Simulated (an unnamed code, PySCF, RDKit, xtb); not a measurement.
# C4H8FGeN: which of the isomers drawn lies lowest?, part 2 of 2

Which of a sample of isomers of C4H8FGeN is the most stable in the gas at 298.15 K, and what are its properties? The sample is small against all isomers, and the most stable one of this formula need not be in it.

xtb, the unnamed code and PySCF; isolated molecules.

## Step 12: Free energies and the winner

Energies in kcal/mol from c367b; G adds the thermal terms to the CCSD(T)/def2-SVP + MP2/def2-TZVPP - MP2/def2-SVP energy. The columns left of the relaxed level are at the tight-binding geometries.

```csv
label,SMILES,spin,r2SCAN-D4/def2-SVP,PBE0-D3(BJ)/def2-SVP,HF/def2-SVP,MP2/def2-SVP,CCSD(T)/def2-SVP + MP2/def2-TZVPP - MP2/def2-SVP,G,share at equilibrium,T1
c367b,CC#[C][Ge@H]([F])[NH]C,singlet,0.0,0.0,0.0,0.0,0.0,0.0,100.0 %,0.012
c023d,C[C@H](CF)[GeH2][C]#N,singlet,4.3,4.5,6.1,3.8,5.8,7.3,< 0.1 %,0.011
c367bt,[CH3][C][C][GeH]([F])[NH][CH3] ‡,triplet,112.8,80.6,65.9,94.9,89.1,84.1,< 0.1 %,0.014
```

‡ marks the bonded skeleton alone, with all bonds drawn single: no Lewis structure was assigned that passes a check against the bond lengths.

Lowest found: c367b, `CC#[C][Ge@H]([F])[NH]C`, a singlet. Bond lengths: C1–C2 1.451 Å, C2–C3 1.218 Å, C3–Ge6 1.883 Å, F5–Ge6 1.753 Å, C4–N7 1.445 Å, Ge6–N7 1.800 Å, C1–H8 1.101 Å, C1–H9 1.101 Å, C1–H10 1.101 Å, Ge6–H11 1.528 Å, N7–H12 1.014 Å, C4–H13 1.106 Å, C4–H14 1.101 Å, C4–H15 1.103 Å. Some angles: C1–C2–C3 179.9°, C2–C3–Ge6 179.3°, C3–Ge6–F5 105.6°, C3–Ge6–N7 108.8°, F5–Ge6–N7 111.4°, C4–N7–Ge6 123.5°, C2–C1–H8 110.9°, C2–C1–H9 110.9°, C2–C1–H10 111.0°, C3–Ge6–H11 115.5°.

```xyz
15

C     0.7168    2.1492    2.4167
C     0.2061    1.2967    1.3601
C    -0.2209    0.5815    0.4716
C    -3.0334    1.2761   -1.3560
F     0.1721   -0.2624   -2.2732
Ge   -0.8713   -0.5426   -0.8922
N    -2.5759   -0.0904   -1.2551
H     1.1270    3.0834    2.0029
H     1.5204    1.6439    2.9745
H    -0.0790    2.4129    3.1304
H    -0.7715   -2.0416   -0.6122
H    -3.0937   -0.7463   -1.8300
H    -2.9276    1.7130   -2.3668
H    -2.4564    1.9087   -0.6637
H    -4.0928    1.3603   -1.0602
```

## Step 13: Density, orbitals and dipole (PBE0/def2-SVPD)

Contents of input.yaml:

```yaml
crystal:
  periodic: [false, false, false]
  atoms:
    - symbol: C
      position_ang: [0.716836, 2.149217, 2.416731]
    - symbol: C
      position_ang: [0.206069, 1.296732, 1.360147]
    - symbol: C
      position_ang: [-0.220865, 0.581518, 0.471596]
    - symbol: C
      position_ang: [-3.033366, 1.276126, -1.355996]
    - symbol: F
      position_ang: [0.172097, -0.262425, -2.273158]
    - symbol: Ge
      position_ang: [-0.871321, -0.542612, -0.892177]
    - symbol: N
      position_ang: [-2.575851, -0.090389, -1.255107]
    - symbol: H
      position_ang: [1.126979, 3.083428, 2.002941]
    - symbol: H
      position_ang: [1.520388, 1.643883, 2.974510]
    - symbol: H
      position_ang: [-0.079004, 2.412891, 3.130365]
    - symbol: H
      position_ang: [-0.771461, -2.041632, -0.612235]
    - symbol: H
      position_ang: [-3.093693, -0.746295, -1.830046]
    - symbol: H
      position_ang: [-2.927629, 1.712960, -2.366816]
    - symbol: H
      position_ang: [-2.456421, 1.908682, -0.663714]
    - symbol: H
      position_ang: [-4.092764, 1.360278, -1.060213]
basis:
  gaussian:
    orbitals: def2-SVPD
hamiltonian:
  xc: pbe0
output: {forces: true, orbitals: {seedname: orbitals}}
```

The run is started by

```console
$ dft run input.yaml --threads 4 --pin off --max-ram 7830MiB --events-out events.jsonl --progress --plain --runs-dir runs
```

Log (excerpt; [...] marks lines left out):

```text
Warning: RAYON_NUM_THREADS=4 ignored (pool sized by the plan → 4); use --threads N
Functional definition: PBE0
  name "PBE0"
[...]
1992 factors; their error is unknown
[...]
mean field -64973.81765005 eV, -2387.7437578038 hartree, gradient 1.9e-5 eV, S^2 0.000000; 0 other end points of the search recorded, 0 dependent functions left out
[...]
reference -64973.81769294 eV, -2387.7437593803 hartree; 40, 40 occupied and 185, 185 virtual orbitals, 1992 factors
[...]
Atom 10 at    -0.771461    -2.041632    -0.612235 Å, force     0.009324     0.003321    -0.024379 eV/Å
Atom 11 at    -3.093693    -0.746295    -1.830046 Å, force     0.045053     0.067498     0.072135 eV/Å
Atom 12 at    -2.927629     1.712960    -2.366816 Å, force     0.014024    -0.059619     0.057936 eV/Å
Atom 13 at    -2.456421     1.908682    -0.663714 Å, force    -0.029328    -0.037323    -0.034527 eV/Å
Atom 14 at    -4.092764     1.360278    -1.060213 Å, force     0.058161    -0.029893    -0.015248 eV/Å
Dipole moment:    -0.271808     0.185943     0.488172 e Å
```

It took 7.5 s on 4 threads of Arm Neoverse V1, shared host; peak memory 0.88 GiB.

## Step 14: Electronic excitations (TD-PBE0/def2-SVPD)

An in-house driver calls PySCF's response routines at TD-PBE0/def2-SVPD; it has no typed input.

Log:

```text
coarse grid: 58336 points
cycle   1  E = -2387.6338856385  dE = -3.097e-02  |g| = 7.810e-01  |ddm| = 6.870e+00
cycle   2  E = -2387.5082398546  dE =  1.256e-01  |g| = 1.191e+00  |ddm| = 2.838e+00
cycle   3  E = -2387.7400380811  dE = -2.318e-01  |g| = 1.380e-01  |ddm| = 1.487e+00
cycle   4  E = -2387.7434310810  dE = -3.393e-03  |g| = 4.490e-02  |ddm| = 2.461e-01
cycle   5  E = -2387.7437104808  dE = -2.794e-04  |g| = 2.220e-02  |ddm| = 8.569e-02
cycle   6  E = -2387.7438216305  dE = -1.111e-04  |g| = 6.389e-03  |ddm| = 3.763e-02
cycle   7  E = -2387.7438305757  dE = -8.945e-06  |g| = 2.362e-03  |ddm| = 1.406e-02
final grid: 123448 points
cycle   8  E = -2387.7438347050  dE =  3.240e-06  |g| = 4.422e-03  |ddm| = 1.165e-02
cycle   9  E = -2387.7438197279  dE =  1.498e-05  |g| = 9.008e-03  |ddm| = 1.877e-02
cycle  10  E = -2387.7438391160  dE = -1.939e-05  |g| = 1.001e-03  |ddm| = 1.312e-02
cycle  11  E = -2387.7438393579  dE = -2.419e-07  |g| = 7.893e-05  |ddm| = 1.492e-03
cycle  12  E = -2387.7438393594  dE = -1.472e-09  |g| = 1.249e-05  |ddm| = 1.265e-04
cycle  13  E = -2387.7438393594  dE = -1.046e-11  |g| = 6.213e-06  |ddm| = 2.065e-05
converged SCF energy = -2387.7438393594

Static polarisability (au): isotropic 85.545, principal 66.177 79.723 110.735

Singlet excitations
state   eV       nm        f      main configurations
  1   5.7950    214.0   0.00843   H->L 0.43, H->L+1 0.43
  2   6.0025    206.6   0.03529   H->L 0.44, H->L+1 0.30, H-1->L+1 0.17
  3   6.0251    205.8   0.00196   H-1->L 0.52, H-2->L 0.16, H->L+1 0.15
  4   6.2813    197.4   0.00353   H-2->L+1 0.35, H-2->L 0.27, H-1->L 0.16
  5   6.3372    195.6   0.02404   H-1->L+1 0.29, H-2->L+1 0.26, H-2->L 0.19
  6   6.6954    185.2   0.00053   H->L+2 0.65, H->L+3 0.27
  7   6.9502    178.4   0.00955   H->L+3 0.50, H->L+2 0.20, H->L+4 0.19
  8   7.2282    171.5   0.00884   H->L+4 0.73, H->L+3 0.08

Triplet excitations (Tamm-Dancoff, eV): 4.8690 5.3200 5.3269
```

The roots found:

```
excited state  energy (eV)  strength
            1        5.795    0.0084
            2        6.003    0.0353
            3        6.025    0.0020
            4        6.281    0.0035
            5        6.337    0.0240
            6        6.695    0.0005
            7        6.950    0.0095
            8        7.228    0.0088
```

## Step 15: NMR shieldings (GIAO PBE0/pcSseg-1)

An in-house driver calls PySCF's response routines at GIAO PBE0/pcSseg-1; it has no typed input.

Log:

```text
coarse grid: 58336 points
cycle   1  E = -2387.8180274057  dE = -3.773e-02  |g| = 1.133e+00  |ddm| = 4.122e+00
cycle   2  E = -2387.6683078438  dE =  1.497e-01  |g| = 1.496e+00  |ddm| = 1.745e+00
cycle   3  E = -2387.9568163865  dE = -2.885e-01  |g| = 2.070e-01  |ddm| = 1.141e+00
cycle   4  E = -2387.9627579059  dE = -5.942e-03  |g| = 7.187e-02  |ddm| = 1.862e-01
cycle   5  E = -2387.9634439954  dE = -6.861e-04  |g| = 1.735e-02  |ddm| = 6.179e-02
cycle   6  E = -2387.9635009140  dE = -5.692e-05  |g| = 7.163e-03  |ddm| = 1.729e-02
cycle   7  E = -2387.9635110207  dE = -1.011e-05  |g| = 2.892e-03  |ddm| = 6.265e-03
cycle   8  E = -2387.9635129647  dE = -1.944e-06  |g| = 5.693e-04  |ddm| = 2.294e-03
final grid: 123448 points
cycle   9  E = -2387.9635300707  dE =  1.356e-07  |g| = 1.053e-03  |ddm| = 2.072e-03
cycle  10  E = -2387.9635290914  dE =  9.794e-07  |g| = 2.252e-03  |ddm| = 2.238e-03
cycle  11  E = -2387.9635303224  dE = -1.231e-06  |g| = 2.177e-04  |ddm| = 1.556e-03
cycle  12  E = -2387.9635303325  dE = -1.001e-08  |g| = 2.526e-05  |ddm| = 1.688e-04
cycle  13  E = -2387.9635303326  dE = -1.255e-10  |g| = 7.754e-06  |ddm| = 2.471e-05
converged SCF energy = -2387.9635303326

GIAO shielding tensors (ppm)
atom      isotropic    diamagn.    paramagn.     s11        s22        s33       span
  0 C      178.912     251.176     -72.264    169.631    170.200    196.906     27.275
  1 C       72.742     270.910    -198.169    -31.199    -18.627    268.052    299.251
  2 C      105.074     270.424    -165.350     14.612     27.616    272.994    258.381
  3 C      152.759     241.163     -88.404    128.607    144.589    185.081     56.474
  4 F      342.633     478.713    -136.079    287.165    355.656    385.079     97.914
  5 Ge    1350.693    2757.423   -1406.730   1249.958   1381.725   1420.398    170.440
  6 N      220.281     327.042    -106.760    189.501    212.690    258.653     69.152
  7 H       29.233      27.611       1.623     24.244     27.532     35.923     11.679
  8 H       29.278      28.615       0.663     24.293     27.344     36.196     11.904
  9 H       29.298      26.703       2.595     24.227     27.632     36.035     11.808
 10 H       26.114      28.888      -2.774     19.991     20.341     38.009     18.018
 11 H       30.508      31.138      -0.630     21.537     28.542     41.445     19.908
 12 H       28.432      26.630       1.802     23.080     26.084     36.131     13.051
 13 H       28.167      29.369      -1.202     22.902     28.823     32.776      9.874
 14 H       28.540      25.832       2.708     23.536     25.952     36.132     12.596
```

Isotropic shieldings, averaged over atoms that the bond graph makes equivalent (absolute, not shifts):

```csv
atoms,shielding (ppm)
C1,178.9
C2,72.7
C3,105.1
C4,152.8
F5,342.6
Ge6,1350.7
N7,220.3
"H8, H9, H10",29.27
H11,26.11
H12,30.51
"H13, H14, H15",28.38
```

## Step 16: The cation at the same geometry (PBE0/def2-SVPD)

Contents of input.yaml:

```yaml
crystal:
  periodic: [false, false, false]
  atoms:
    - {symbol: C, position_ang: [0.716836, 2.149217, 2.416731]}
    - {symbol: C, position_ang: [0.206069, 1.296732, 1.360147]}
    - {symbol: C, position_ang: [-0.220865, 0.581518, 0.471596]}
    - {symbol: C, position_ang: [-3.033366, 1.276126, -1.355996]}
    - {symbol: F, position_ang: [0.172097, -0.262425, -2.273158]}
    - {symbol: Ge, position_ang: [-0.871321, -0.542612, -0.892177]}
    - {symbol: N, position_ang: [-2.575851, -0.090389, -1.255107]}
    - {symbol: H, position_ang: [1.126979, 3.083428, 2.002941]}
    - {symbol: H, position_ang: [1.520388, 1.643883, 2.974510]}
    - {symbol: H, position_ang: [-0.079004, 2.412891, 3.130365]}
    - {symbol: H, position_ang: [-0.771461, -2.041632, -0.612235]}
    - {symbol: H, position_ang: [-3.093693, -0.746295, -1.830046]}
    - {symbol: H, position_ang: [-2.927629, 1.712960, -2.366816]}
    - {symbol: H, position_ang: [-2.456421, 1.908682, -0.663714]}
    - {symbol: H, position_ang: [-4.092764, 1.360278, -1.060213]}
basis:
  gaussian: {orbitals: def2-SVPD}
total_charge: 1
magnetization: {spin_polarized: true, initial_magnetization: 1}
hamiltonian: {xc: pbe0}
```

The run is started by

```console
$ dft run input.yaml --threads 4 --pin off --max-ram 7830MiB --events-out events.jsonl --progress --plain --runs-dir runs
```

Log (excerpt; [...] marks lines left out):

```text
Warning: RAYON_NUM_THREADS=4 ignored (pool sized by the plan → 4); use --threads N
Functional definition: PBE0
  name "PBE0"
[...]
1992 factors; their error is unknown
[...]
mean field -64964.80643766 eV, -2387.4126018567 hartree, gradient 1.4e-5 eV, S^2 0.757541; 6 other end points of the search recorded, 0 dependent functions left out
reference -64964.80648124 eV, -2387.4126034580 hartree; 40, 39 occupied and 185, 186 virtual orbitals, 1992 factors
Total energy: -64964.80648124 eV, -2387.4126034580 hartree
```

Wall time 25 s (4 threads of Arm Neoverse V1, shared host); peak memory 1.2 GiB.

Difference from the parent: 9.01 eV.

## Step 17: The anion at the same geometry (PBE0/def2-SVPD)

input.yaml, as its differences from that of step 16:

```diff
@@ -9,3 +9,3 @@
     - {symbol: Ge, position_ang: [-0.871321, -0.542612, -0.892177]}
-    - {symbol: N, position_ang: [-2.575851, -0.090389, -1.255107]}
+    - {symbol: "N", position_ang: [-2.575851, -0.090389, -1.255107]}
     - {symbol: H, position_ang: [1.126979, 3.083428, 2.002941]}
@@ -19,5 +19,11 @@
 basis:
-  gaussian: {orbitals: def2-SVPD}
-total_charge: 1
-magnetization: {spin_polarized: true, initial_magnetization: 1}
-hamiltonian: {xc: pbe0}
+  gaussian:
+    orbitals: def2-SVPD
+total_charge: -1
+magnetization:
+  spin_polarized: true
+  initial_magnetization: 1
+hamiltonian:
+  xc: pbe0
+scf:
+  lower_state_search: "off"
```

The run is started by

```console
$ dft run input.yaml --threads 4 --pin off --max-ram 7830MiB --events-out events.jsonl --progress --plain --runs-dir runs
```

Log (excerpt; [...] marks lines left out):

```text
Warning: RAYON_NUM_THREADS=4 ignored (pool sized by the plan → 4); use --threads N
Functional definition: PBE0
  name "PBE0"
[...]
1992 factors; their error is unknown
[...]
mean field -64972.49592368 eV, -2387.6951852558 hartree, gradient 7.2e-6 eV, S^2 0.752805; 0 other end points of the search recorded, 0 dependent functions left out
reference -64972.49597836 eV, -2387.6951872651 hartree; 41, 40 occupied and 184, 185 virtual orbitals, 1992 factors
Total energy: -64972.49597836 eV, -2387.6951872651 hartree
Checks for a lower state left out: stability, starts, cluster_reference, orbital_swaps, neighbouring_geometries, increment
```

Run time: 11 s. Hardware: 4 threads of Arm Neoverse V1, shared host; peak memory 0.97 GiB.

Parent less the species with the added electron: -1.32 eV. The extra electron isn't bound at this geometry, so the number measures the basis, not the molecule.

## Step 18: The triplet at the same geometry (PBE0/def2-SVPD)

Contents of input.yaml:

```yaml
basis:
  gaussian:
    orbitals: def2-SVPD
crystal:
  periodic: [false, false, false]
  atoms:
    - symbol: C
      position_ang: [0.716836, 2.149217, 2.416731]
    - symbol: C
      position_ang: [0.206069, 1.296732, 1.360147]
    - symbol: C
      position_ang: [-0.220865, 0.581518, 0.471596]
    - symbol: C
      position_ang: [-3.033366, 1.276126, -1.355996]
    - symbol: F
      position_ang: [0.172097, -0.262425, -2.273158]
    - symbol: Ge
      position_ang: [-0.871321, -0.542612, -0.892177]
    - symbol: "N"
      position_ang: [-2.575851, -0.090389, -1.255107]
    - symbol: H
      position_ang: [1.126979, 3.083428, 2.002941]
    - symbol: H
      position_ang: [1.520388, 1.643883, 2.974510]
    - symbol: H
      position_ang: [-0.079004, 2.412891, 3.130365]
    - symbol: H
      position_ang: [-0.771461, -2.041632, -0.612235]
    - symbol: H
      position_ang: [-3.093693, -0.746295, -1.830046]
    - symbol: H
      position_ang: [-2.927629, 1.712960, -2.366816]
    - symbol: H
      position_ang: [-2.456421, 1.908682, -0.663714]
    - symbol: H
      position_ang: [-4.092764, 1.360278, -1.060213]
magnetization:
  spin_polarized: true
  initial_magnetization: 2
hamiltonian:
  xc: {name: PBE0}
```

The run is started by

```console
$ dft run input.yaml --threads 4 --pin off --max-ram 7830MiB --events-out events.jsonl --progress --plain --runs-dir runs
```

Log (excerpt; [...] marks lines left out):

```text
Warning: RAYON_NUM_THREADS=4 ignored (pool sized by the plan → 4); use --threads N
Functional definition: PBE0
  name "PBE0"
[...]
1992 factors; their error is unknown
[...]
mean field -64968.76608090 eV, -2387.5581160617 hartree, gradient 8.9e-6 eV, S^2 2.007343; 4 other end points of the search recorded, 0 dependent functions left out
reference -64968.76612639 eV, -2387.5581177336 hartree; 41, 39 occupied and 184, 186 virtual orbitals, 1992 factors
Total energy: -64968.76612639 eV, -2387.5581177336 hartree
```

Wall time 48 s (4 threads of Arm Neoverse V1, shared host); peak memory 1.6 GiB.

It lies 5.05 eV above the singlet.

## Step 19: Summary of results

This closing draws on all 2 parts.

| quantity | value |
| --- | --- |
| lowest structure found | CC#[C][Ge@H]([F])[NH]C, singlet |
| next finalist | C[C@H](CF)[GeH2][C]#N, singlet, 7.3 kcal/mol higher in G |
| share at equilibrium, among the finalists | 100.0 % |
| funnel | 14 starts, 14 minima at GFN2-xTB, 6 screening runs, 3 relaxed, 3 ranked |
| dipole moment (PBE0/def2-SVPD) | 2.83 D |
| HOMO energy (PBE0/def2-SVPD) | -7.06 eV |
| LUMO energy (PBE0/def2-SVPD) | -0.10 eV |
| HOMO–LUMO gap (PBE0/def2-SVPD) | 6.96 eV |
| lowest excitation (TD-PBE0/def2-SVPD) | 5.79 eV (f = 0.008) |
| strongest of the states computed, same level | 6.00 eV (f = 0.035) |
| lowest triplet excitation, same level, Tamm-Dancoff | 4.87 eV |
| vertical ionisation energy | 9.01 eV |
| vertical electron affinity | -1.32 eV (unbound: the value depends on the basis) |
| vertical triplet less singlet | +5.05 eV |

In words: The lowest structure found is `CC#[C][Ge@H]([F])[NH]C`. Among the finalists first place is clear (7.3 kcal/mol); structures outside the list aren't covered. r2SCAN-D4/def2-SVP, PBE0-D3(BJ)/def2-SVP, HF/def2-SVP and MP2/def2-SVP already put its bonding pattern lowest among the structures in one piece. 2 minima inside the window were never screened. Lowest found is not proven lowest: the search is finite, and each finalist counts with one conformer. Patterns outside the rules of the enumeration were met only by chance. The lowest isomer need not be the one that is made and kept in a bottle, which depends on barriers.
